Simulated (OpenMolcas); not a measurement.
# A workflow on CH5FOSn (SMILES [CH3][SnH]([OH])[F])

Wanted: a single-point energy (HF/ANO-RCC-MB), then the energy (CASSCF(2,2)/ANO-RCC-VDZP), then the energy along one coordinate (CASPT2(2,2)/ANO-RCC-VDZP), then an energy scan (SC-NEVPT2(2,2)/ANO-RCC-VDZP), then the energy along one coordinate (MC-PDFT[tPBE](2,2)/ANO-RCC-VDZP) of CH5FOSn. 

The calculation is run with OpenMolcas 26.06.

## 1. The system as given

The species is CH5FOSn (9 atoms), meant as a singlet with charge 0. SMILES: `[CH3][SnH]([OH])[F]`. The shape is that of a PBE0-D4/def2-TZVP optimisation. This is one conformer, not always the lowest.

Bond lengths: C1–Sn2 2.120 Å, Sn2–O3 1.954 Å, Sn2–F4 1.928 Å, C1–H5 1.090 Å, C1–H6 1.090 Å, C1–H7 1.090 Å, Sn2–H8 1.697 Å, O3–H9 0.960 Å. Some angles: C1–Sn2–O3 112.2°, C1–Sn2–F4 104.4°, O3–Sn2–F4 104.6°, C1–Sn2–H8 121.5°, O3–Sn2–H8 105.6°, F4–Sn2–H8 107.3°, Sn2–C1–H5 109.8°, Sn2–C1–H6 110.0°, Sn2–C1–H7 108.7°, Sn2–O3–H9 113.8°.

## 2. The energy at HF/ANO-RCC-MB (DKH2) (run 1)

Contents of mol.xyz:

```xyz
9

C     -0.348000     1.320900    -0.172600
Sn    -0.271200    -0.757400     0.237600
O      1.527400    -1.346400     0.725000
F     -0.613200    -1.596000    -1.464600
H     -1.361700     1.603400    -0.455800
H     -0.043600     1.885400     0.708500
H      0.329800     1.539100    -0.997600
H     -1.308700    -1.477000     1.371800
H      2.177700    -1.218400     0.030600
```

Contents of step1.input:

```
&gateway
  coord
  mol.xyz
  basis
  ANO-RCC-MB
  group
  NoSym

&seward

&scf
  prorbitals
  0

&localisation
  occupied
  freeze
  pipek-mezey

&localisation
  fileorb
  $Project.LocOrb
  virtual
  pipek-mezey
```

Run with:

```bash
$ export MOLCAS_MEM=1860
$ pymolcas step1.input > step1.log
```

The program printed:

```text
--- Start Module: gateway ---
[...]
--- Stop Module: gateway /rc=_RC_ALL_IS_WELL_ ---
[...]
      Basis functions           47
[...]
       Convergence after  10 Iterations
[...]
::    Total SCF energy                              -6387.5208690738
[...]
      Total spin, S                                     0.0000000000
[...]
      Total electronic charge=   78.000000
      Total            charge=   -0.000000
[...]
      Dipole Moment (debye):
      Origin of the operator (angstrom)=   -0.1403   -0.7239    0.0631
                   X= -3.1849E-01               Y=  2.7698E+00               Z=  7.4700E-01           Total=  2.8864E+00
      Quadrupole Moment (debye*angstrom):
[...]
--- Start Module: localisation ---
[...]
--- Stop Module: localisation /rc=_RC_ALL_IS_WELL_ ---
--- Start Module: localisation ---
[...]
--- Stop Module: localisation /rc=_RC_ALL_IS_WELL_ ---
[...]
```

Run time: 13 s. Hardware: 1 thread of Intel Xeon Platinum 8259CL at 2.50GHz (Skylake/Cascade Lake), shared host; peak memory 0.41 GiB.

## 3. The energy at CASSCF(2,2)/ANO-RCC-VDZP (DKH2, RICD fitting) (run 2)

mol.xyz is that of step 2.

Contents of step2.input:

```
* CH5FOSn CASSCF
>>> EXPORT MOLCAS_PRINT=2

&GATEWAY
 Coord
 mol.xyz
 Basis
 ANO-RCC-MB
 Group
 NoSym

&SEWARD

&RASSCF
 FileOrb
 $CurrDir/step1.LocOrb
 Alter
 2
 1 33 39
 1 40 47
 Spin
 1
 Nactel
 2 0 0
 Inactive
 38
 Ras2
 2
 OrbListing
 Nothing
>>> COPY $Project.RunFile RUNFIL1
>>> COPY $Project.RasOrb INPORB

&GATEWAY
 Coord
 mol.xyz
 Basis
 ANO-RCC-VDZP
 Group
 NoSym
 RICD

&SEWARD
>>> COPY $Project.RunFile RUNFIL2

&EXPBAS

&RASSCF
 FileOrb
 $Project.ExpOrb
 Spin
 1
 Nactel
 2 0 0
 Inactive
 38
 Ras2
 2
 OrbListing
 Nothing
 OrbAppear
 Compact
```

Run with:

```bash
$ export MOLCAS_MEM=1860
$ pymolcas step2.input > step2.log
```

The program printed:

```text
--- Start Module: gateway ---
[...]
--- Stop Module: gateway /rc=_RC_ALL_IS_WELL_ ---
[...]
      Basis functions           47
[...]
      Number of active orbitals                  2
[...]
      Spin quantum number                      0.0
[...]
      Active orbitals                            2
[...]
      Number of CSFs                             3
[...]
      Number of root(s) required                 1
[...]
      Convergence after 12 iterations
[...]
      printout of CI-coefficients larger than  0.05 for root  1
      energy=   -6387.539607
      conf/sym  11     Coeff  Weight
             1  20   0.99459 0.98921
             3  02  -0.10387 0.01079
      Natural orbitals and occupation numbers for root  1
      sym 1:   1.978421   0.021579
      ************************************************************************************************************************
      *                                                    Final results                                                     *
[...]
::    RASSCF root number  1 Total energy:  -6387.53960666
[...]
      Basis functions          110
[...]
--- Start Module: expbas ---
[...]
--- Stop Module: expbas /rc=_RC_ALL_IS_WELL_ ---
--- Start Module: rasscf ---
[...]
      Convergence after 17 iterations
[...]
      Natural orbitals and occupation numbers for root  1
      sym 1:   1.980832   0.019168
      ************************************************************************************************************************
      *                                                    Final results                                                     *
[...]
::    RASSCF root number  1 Total energy:  -6387.82435332
[...]
      Total electronic charge=   78.000000
      Total            charge=   -0.000000
[...]
      Dipole Moment (debye):
      Origin of the operator (angstrom)=   -0.1403   -0.7239    0.0631
                   X= -6.8949E-01               Y=  3.3394E+00               Z=  1.2937E+00           Total=  3.6470E+00
      Quadrupole Moment (debye*angstrom):
[...]
--- Stop Module: rasscf /rc=_RC_ALL_IS_WELL_ ---
[...]
```

Run time: 48 s. Hardware: 1 thread of Intel Xeon Platinum 8259CL at 2.50GHz (Skylake/Cascade Lake), shared host; peak memory 0.41 GiB.

## 4. An energy scan at CASPT2(2,2)/ANO-RCC-VDZP (DKH2, RICD fitting, ipea shift 0.25 Eh, pt2 variant SS) (run 3)

Contents of step3.inp:

```
>>> COPY $CurrDir/step2.RasOrb $Project.RasOrb
>>> ForEach K in (1, 2, 3, 4, 5, 6, 7, 8, 9)
&GATEWAY
COORD = $CurrDir/point$K.xyz
BASIS = ANO-RCC-VDZP
GROUP = NoSym
RICD
&SEWARD
&RASSCF
FILEORB = $Project.RasOrb
SPIN = 1
NACTEL = 2 0 0
INACTIVE = 38
RAS2 = 2
ORBLISTING = Nothing
ORBAPPEAR = Compact
&CASPT2
IMAGINARY = 0.2
FROZEN = 21
>>> EndDo
```

Run with:

```bash
$ export MOLCAS_MEM=1860
$ pymolcas step3.inp > step3.log
```

The program printed:

```text
[...]
      Basis functions          110
[...]
      Number of active orbitals                  2
[...]
      Spin quantum number                      0.0
[...]
      Active orbitals                            2
[...]
      Number of CSFs                             3
[...]
      Number of root(s) required                 1
[...]
      Convergence after 13 iterations
[...]
      printout of CI-coefficients larger than  0.05 for root  1
      energy=   -6387.811606
      conf/sym  11     Coeff  Weight
             1  20   0.99679 0.99358
             3  02  -0.08012 0.00642
      Natural orbitals and occupation numbers for root  1
      sym 1:   1.987163   0.012837
      ************************************************************************************************************************
      *                                                    Final results                                                     *
[...]
::    RASSCF root number  1 Total energy:  -6387.81160640
[...]
      E2 (Variational):          -0.9496841316
[...]
::    CASPT2 Root  1     Total energy:  -6388.76129054
[...]
      Convergence after 14 iterations
[...]
      Natural orbitals and occupation numbers for root  1
      sym 1:   1.980827   0.019173
      ************************************************************************************************************************
      *                                                    Final results                                                     *
[...]
      Convergence after 14 iterations
[...]
      Natural orbitals and occupation numbers for root  1
      sym 1:   1.800510   0.199490
      ************************************************************************************************************************
      *                                                    Final results                                                     *
[...]
      Convergence after 19 iterations
[...]
      Natural orbitals and occupation numbers for root  1
      sym 1:   1.620729   0.379271
      ************************************************************************************************************************
      *                                                    Final results                                                     *
[...]
      Convergence after 17 iterations
[...]
      Natural orbitals and occupation numbers for root  1
      sym 1:   1.373173   0.626827
      ************************************************************************************************************************
      *                                                    Final results                                                     *
[...]
::    RASSCF root number  1 Total energy:  -6387.66680667
[...]
::    CASPT2 Root  1     Total energy:  -6388.59434195
[...]
      Convergence after 20 iterations
[...]
      Natural orbitals and occupation numbers for root  1
      sym 1:   1.139804   0.860196
      ************************************************************************************************************************
      *                                                    Final results                                                     *
[...]
::    RASSCF root number  1 Total energy:  -6387.66094792
[...]
      Dipole Moment (debye):
      Origin of the operator (angstrom)=   -1.4334   -0.9785    1.4439
                   X= -1.9956E+00               Y=  3.3563E+00               Z=  2.2289E+00           Total=  4.4961E+00
      Quadrupole Moment (debye*angstrom):
[...]
      E2 (Variational):          -0.9239088860
      Total energy:           -6388.5848568014
[...]
      Reference weight:           0.80429
[...]
::    CASPT2 Root  1     Total energy:  -6388.58485680
[...]
```

It took 5.7 min on 1 thread of Intel Xeon Platinum 8259CL at 2.50GHz (Skylake/Cascade Lake), shared host; peak memory 0.37 GiB.

The scan, from its lowest point:

| H9–O3 (Å) | energy (kJ/mol) |
| --- | --- |
| 0.864 | 37.0 |
| 0.960 | 0.0 |
| 1.056 | 14.4 |
| 1.200 | 79.6 |
| 1.392 | 189.0 |
| 1.632 | 311.3 |
| 1.920 | 411.4 |
| 2.304 | 475.3 |
| 2.880 | 500.2 |

## 5. An energy scan at SC-NEVPT2(2,2)/ANO-RCC-VDZP (DKH2, RICD fitting, pt2 variant SC-NEVPT2) (run 4)

Contents of step4.inp:

```
* CH5FOSn NEVPT2
>>> EXPORT MOLCAS_PRINT=2
>>> COPY $CurrDir/step2.RasOrb $Project.RasOrb
>>> ForEach K in (1, 2, 3, 4, 5, 6, 7, 8, 9)

&GATEWAY
 COORD=$CurrDir/point$K.xyz
 BASIS=ANO-RCC-VDZP
 GROUP=NoSym
 RICD

&SEWARD

&RASSCF
 FILEORB=$Project.RasOrb
 SPIN=1
 NACTEL=2 0 0
 INACTIVE=38
 RAS2=2
 ORBLISTING=Nothing
 ORBAPPEAR=Compact

&CASPT2
 SC-NEVPT2
 FROZEN=21
>>> EndDo
```

Run with:

```bash
$ export MOLCAS_MEM=1860
$ pymolcas step4.inp > step4.log
```

The program printed:

```text
--- Start Module: gateway ---
[...]
--- Stop Module: gateway /rc=_RC_ALL_IS_WELL_ ---
[...]
      Basis functions          110
[...]
      Number of active orbitals                  2
[...]
      Spin quantum number                      0.0
[...]
      Active orbitals                            2
[...]
      Number of CSFs                             3
[...]
      Number of root(s) required                 1
[...]
      Convergence after 13 iterations
[...]
      printout of CI-coefficients larger than  0.05 for root  1
      energy=   -6387.811606
      conf/sym  11     Coeff  Weight
             1  20   0.99679 0.99358
             3  02  -0.08012 0.00642
      Natural orbitals and occupation numbers for root  1
      sym 1:   1.987163   0.012837
      ************************************************************************************************************************
      *                                                    Final results                                                     *
[...]
::    RASSCF root number  1 Total energy:  -6387.81160640
[...]
      E2 (Variational):          -0.9492126334
[...]
::    SC-NEVPT2 Root  1     Total energy:  -6388.76073858
[...]
      Convergence after 14 iterations
[...]
      Natural orbitals and occupation numbers for root  1
      sym 1:   1.980827   0.019173
      ************************************************************************************************************************
      *                                                    Final results                                                     *
[...]
      Convergence after 14 iterations
[...]
      Natural orbitals and occupation numbers for root  1
      sym 1:   1.800510   0.199490
      ************************************************************************************************************************
      *                                                    Final results                                                     *
[...]
      Convergence after 19 iterations
[...]
      Natural orbitals and occupation numbers for root  1
      sym 1:   1.620729   0.379271
      ************************************************************************************************************************
      *                                                    Final results                                                     *
[...]
      Convergence after 17 iterations
[...]
      Natural orbitals and occupation numbers for root  1
      sym 1:   1.373173   0.626827
      ************************************************************************************************************************
      *                                                    Final results                                                     *
[...]
::    RASSCF root number  1 Total energy:  -6387.66680667
[...]
::    SC-NEVPT2 Root  1     Total energy:  -6388.59008216
[...]
--- Start Module: rasscf ---
[...]
      Convergence after 20 iterations
[...]
      Natural orbitals and occupation numbers for root  1
      sym 1:   1.139804   0.860196
      ************************************************************************************************************************
      *                                                    Final results                                                     *
[...]
::    RASSCF root number  1 Total energy:  -6387.66094792
[...]
      Total electronic charge=   78.000000
      Total            charge=   -0.000000
[...]
--- Stop Module: rasscf /rc=_RC_ALL_IS_WELL_ ---
[...]
      E2 (Variational):          -0.9198195568
      Total energy:           -6388.5807674721
[...]
      Reference weight:           0.80467
[...]
::    SC-NEVPT2 Root  1     Total energy:  -6388.58076747
[...]
```

It took 5.8 min on 1 thread of Intel Xeon Platinum 8259CL at 2.50GHz (Skylake/Cascade Lake), shared host; peak memory 0.37 GiB.

The scan, from its lowest point:

| H9–O3 (Å) | energy (kJ/mol) |
| --- | --- |
| 0.864 | 40.2 |
| 0.960 | 0.0 |
| 1.056 | 11.5 |
| 1.200 | 74.4 |
| 1.392 | 185.9 |
| 1.632 | 315.2 |
| 1.920 | 422.1 |
| 2.304 | 488.3 |
| 2.880 | 512.8 |

## 6. An energy scan at MC-PDFT[tPBE](2,2)/ANO-RCC-VDZP (DKH2, RICD fitting) (run 5)

Contents of step5.inp:

```
* CH5FOSn MC-PDFT
>>> EXPORT MOLCAS_PRINT=2
>>> COPY $CurrDir/step2.RasOrb $Project.RasOrb
>>> ForEach K in (1, 2, 3, 4, 5, 6, 7, 8, 9)

&GATEWAY
  COORD = $CurrDir/point$K.xyz
  BASIS = ANO-RCC-VDZP
  GROUP = NoSym
  RICD

&SEWARD

&RASSCF
  FILEORB = $Project.RasOrb
  SPIN = 1
  NACTEL = 2 0 0
  INACTIVE = 38
  RAS2 = 2
  ORBLISTING = Nothing
  ORBAPPEAR = Compact

&MCPDFT
  KSDFT = T:PBE
>>> EndDo
```

Run with:

```bash
$ export MOLCAS_MEM=1860
$ pymolcas step5.inp > step5.log
```

The program printed:

```text
--- Start Module: gateway ---
[...]
--- Stop Module: gateway /rc=_RC_ALL_IS_WELL_ ---
[...]
      Basis functions          110
[...]
      Number of active orbitals                  2
[...]
      Spin quantum number                      0.0
[...]
      Active orbitals                            2
[...]
      Number of CSFs                             3
[...]
      Number of root(s) required                 1
[...]
      Convergence after 13 iterations
[...]
      printout of CI-coefficients larger than  0.05 for root  1
      energy=   -6387.811606
      conf/sym  11     Coeff  Weight
             1  20   0.99679 0.99358
             3  02  -0.08012 0.00642
      Natural orbitals and occupation numbers for root  1
      sym 1:   1.987163   0.012837
      ************************************************************************************************************************
      *                                                    Final results                                                     *
[...]
::    RASSCF root number  1 Total energy:  -6387.81160640
[...]
::    MCPDFT root number  1 Total energy:  -6390.99292598
[...]
      Convergence after 14 iterations
[...]
      Natural orbitals and occupation numbers for root  1
      sym 1:   1.980827   0.019173
      ************************************************************************************************************************
      *                                                    Final results                                                     *
[...]
      Convergence after 14 iterations
[...]
      Natural orbitals and occupation numbers for root  1
      sym 1:   1.800510   0.199490
      ************************************************************************************************************************
      *                                                    Final results                                                     *
[...]
      Convergence after 19 iterations
[...]
      Natural orbitals and occupation numbers for root  1
      sym 1:   1.620729   0.379271
      ************************************************************************************************************************
      *                                                    Final results                                                     *
[...]
      Convergence after 17 iterations
[...]
      Natural orbitals and occupation numbers for root  1
      sym 1:   1.373173   0.626827
      ************************************************************************************************************************
      *                                                    Final results                                                     *
[...]
::    RASSCF root number  1 Total energy:  -6387.66680667
[...]
::    MCPDFT root number  1 Total energy:  -6390.81755410
[...]
      Convergence after 20 iterations
[...]
      Natural orbitals and occupation numbers for root  1
      sym 1:   1.139804   0.860196
      ************************************************************************************************************************
      *                                                    Final results                                                     *
[...]
::    RASSCF root number  1 Total energy:  -6387.66094792
[...]
      Total electronic charge=   78.000000
      Total            charge=   -0.000000
[...]
      Dipole Moment (debye):
      Origin of the operator (angstrom)=   -1.4334   -0.9785    1.4439
                   X= -1.9956E+00               Y=  3.3563E+00               Z=  2.2289E+00           Total=  4.4961E+00
      Quadrupole Moment (debye*angstrom):
[...]
::    MCPDFT root number  1 Total energy:  -6390.80785832
[...]
```

Wall time 5.8 min (1 thread of Intel Xeon Platinum 8259CL at 2.50GHz (Skylake/Cascade Lake), shared host); peak memory 0.37 GiB.

The scan, from its lowest point:

| H9–O3 (Å) | energy (kJ/mol) |
| --- | --- |
| 0.864 | 36.7 |
| 0.960 | 0.0 |
| 1.056 | 14.2 |
| 1.200 | 79.1 |
| 1.392 | 189.5 |
| 1.632 | 317.3 |
| 1.920 | 426.5 |
| 2.304 | 497.1 |
| 2.880 | 522.6 |

## 7. Outcome

```
                                                         quantity           value
                               run 1, HF/ANO-RCC-MB: total energy  -6387.52087 Eh
                              run 1, HF/ANO-RCC-MB: dipole moment          2.89 D
                                run 1, HF/ANO-RCC-MB: HOMO energy       -12.32 eV
                                run 1, HF/ANO-RCC-MB: LUMO energy         4.04 eV
                              run 1, HF/ANO-RCC-MB: HOMO–LUMO gap        16.36 eV
                    run 2, CASSCF(2,2)/ANO-RCC-VDZP: total energy  -6387.82435 Eh
  run 2, CASSCF(2,2)/ANO-RCC-VDZP: dipole moment (CASSCF density)          3.65 D
       run 3, CASPT2(2,2)/ANO-RCC-VDZP: lowest energy of the scan  -6388.77537 Eh
    run 4, SC-NEVPT2(2,2)/ANO-RCC-VDZP: lowest energy of the scan  -6388.77607 Eh
run 5, MC-PDFT[tPBE](2,2)/ANO-RCC-VDZP: lowest energy of the scan  -6391.00689 Eh
```

In words: Mulliken charges (run 1, HF/ANO-RCC-MB) run from -0.83 on O3 to +1.52 on Sn2; they depend strongly on the basis. Mulliken charges (run 2, CASSCF(2,2)/ANO-RCC-VDZP) run from -0.71 on F4 to +1.74 on Sn2; they depend strongly on the basis.
